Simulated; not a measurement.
# ReTc: the cost of one run

Program: an electronic-structure code. Level of theory: DFT PBE, scalar-relativistic, plane waves, PAW. These are calculated values, not measurements.

### 1 Starting point

The structure is hexagonal, space group P-6m2 (No. 187). The conventional cell has a = 2.749 Å, b = 2.749 Å, c = 4.440 Å, α = 90.00°, β = 90.00°, γ = 120.00°. Tc (site symmetry -6m2) has 6 Re at 2.73 Å and 6 Tc at 2.75 Å as nearest neighbours. Re (site symmetry -6m2) is surrounded by 6 Tc at 2.73 Å and 6 Re at 2.75 Å.

As a file:

```xyz
2
Lattice="2.7493 0.0000 0.0000 -1.3746 2.3810 0.0000 0.0000 0.0000 4.4403" Properties=species:S:1:pos:R:3 pbc="T T T"
Tc    0.0000    0.0000    0.0000
Re    0.0000    1.5873    2.2201
```

The structure comes from the Materials Project (structure only).

### 2 The base run

The input, input.yaml:

```yaml
crystal:
  lattice:
    - [2.7492992899, 0.0, 0.0]
    - [-1.374649645, 2.3809630277, 0.0]
    - [0.0, 0.0, 4.4402672101]
  atoms:
    - { symbol: Tc, position: [0.0, 0.0, 0.0] }
    - { symbol: Re, position: [0.33333333, 0.66666667, 0.5] }
basis:
  ecutwfc: 600
  fft_grid_basis: typed
kpoints:
  mp_grid: { grid: [15, 15, 8] }
hamiltonian:
  xc: pbe
  pseudopotentials: { kind: paw }
scf:
  occupations: { method: gaussian, width: 0.05 }
output:
  forces: true
  stress: true
  eigenvalues: true
  bader: true
  write_density: true
  volumetric_format: npy
  elf: true
```

Command:

```sh
> dft run input.yaml --threads 1 --pin off --max-ram 2560MiB --backend cpu --events-out ev --progress --plain --runs-dir out
```

Q: Estimate wall time and peak memory on 1 thread of Arm Neoverse V2, shared host.

About 20 s, with a peak of 0.41 GiB.
